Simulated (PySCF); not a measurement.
# U-wB97M-V/cc-pVDZ (density fitting with def2-universal-jkfit, nlc grid 1) run of BGeH4 (SMILES [BH2][GeH2])

Aim: the vertical ionisation energy of BGeH4 at U-wB97M-V/cc-pVDZ (density fitting with def2-universal-jkfit, nlc grid 1), from 2 runs. The job is set up through a Python script.

Program for the calculation: PySCF 2.14.0.

2 further runs of the same task are left out: 2 set aside as unsound or not needed.

### Step 1. Starting point

The species is BGeH4 (6 atoms), meant as a doublet with charge 0. As SMILES, `[BH2][GeH2]`. Geometry: a GFN2-xTB relaxation, a rough one for these elements and not checked as a minimum.

Bond lengths: B1–Ge2 1.922 Å, B1–H3 1.170 Å, B1–H4 1.169 Å, Ge2–H5 1.528 Å, Ge2–H6 1.528 Å. Angles: B1–Ge2–H5 129.8°, B1–Ge2–H6 129.7°, Ge2–B1–H3 119.3°, Ge2–B1–H4 119.1°, H5–Ge2–H6 100.4°, H3–B1–H4 121.6°.

### Step 2. The energy at U-wB97M-V/cc-pVDZ (density fitting with def2-universal-jkfit, nlc grid 1)

Contents of input.py:

```python
from pyscf import gto, dft

mol = gto.Mole()
mol.atom = [
    ('B', (-0.012800, -1.089570, 0.124830)),
    ('Ge', (0.012730, 0.820130, -0.090400)),
    ('H', (-0.774610, -1.570630, 0.870550)),
    ('H', (0.740510, -1.741390, -0.487720)),
    ('H', (0.891660, 1.692480, -0.985930)),
    ('H', (-0.857490, 1.888970, 0.568670)),
]
mol.verbose = 3
mol.max_memory = 1860
mol.basis = 'cc-pvdz'
mol.spin = 1
mol.build()

ks = dft.UKS(mol)
ks.xc = 'wb97m-v'
ks = ks.density_fit(auxbasis='def2-universal-jkfit')
ks.conv_tol = 1e-10
ks.grids.level = 4
ks.nlcgrids.level = 1
ks.kernel()
if not ks.converged:
    ks = ks.newton().run(ks.mo_coeff, ks.mo_occ)

etot = ks.e_tot
print(f'total energy: {etot:.8f} hartree')
```

On the command line:

```
OMP_NUM_THREADS=1 python input.py
```

What it wrote:

```text
WARN: HOMO -0.170448091129449 >= LUMO -0.170448091129448

converged SCF energy = -2103.99928001624  <S^2> = 0.75175949  2S+1 = 2.0017587
total energy: -2103.99928002 hartree
```

It took 45 s on 1 thread of Arm Neoverse V1, shared host; peak memory 0.36 GiB.

### Step 3. The singlet cation, same level

Contents of calc.py:

```python
from pyscf import gto, dft

molecule = gto.M(
    atom='''
B     -0.024188    -2.058989     0.235895
Ge     0.024056     1.549821    -0.170831
H     -1.463801    -2.968061     1.645101
H      1.399361    -3.290750    -0.921657
H      1.684993     3.198324    -1.863138
H     -1.620421     3.569636     1.074631
''',
    unit='bohr',
    max_memory=1860,
    basis='cc-pvdz',
    verbose=3,
    charge=1,
)

ks = dft.RKS(molecule, xc='wb97m-v')
ks = ks.density_fit(auxbasis='def2-universal-jkfit')
ks.nlcgrids.level = 1
ks.grids.level = 4
ks.conv_tol = 1e-10
ks.kernel()
if not ks.converged:
    ks = ks.newton().run(ks.mo_coeff, ks.mo_occ)

energy = ks.e_tot
print(f'total energy: {energy:.8f} hartree')
```

On the command line:

```
OMP_NUM_THREADS=1 python calc.py
```

What it wrote:

```text
converged SCF energy = -2103.69116481018
total energy: -2103.69116481 hartree
```

Run time: 30 s. Hardware: 1 thread of Arm Neoverse V1, shared host; peak memory 0.31 GiB.

### Step 4. Outcome

At U-wB97M-V/cc-pVDZ (density fitting with def2-universal-jkfit, nlc grid 1):

```
                                          quantity           value
                       doublet BGeH4: total energy  -2103.99928 Eh
                      doublet BGeH4: dipole moment          0.67 D
 doublet BGeH4: HOMO energy (highest over α and β)        -8.22 eV
  doublet BGeH4: LUMO energy (lowest over α and β)        -1.57 eV
                               doublet BGeH4: ⟨S²⟩           0.752
                      singlet cation: total energy  -2103.69116 Eh
                       singlet cation: HOMO energy       -17.64 eV
                       singlet cation: LUMO energy        -8.58 eV
                     singlet cation: HOMO–LUMO gap         9.06 eV
vertical ionisation energy (to the singlet cation)        8.384 eV
```

In words: The vertical ionisation energy comes to 8.38 eV (809 kJ/mol). Only the singlet of the ionised species was computed; a triplet could lie lower.
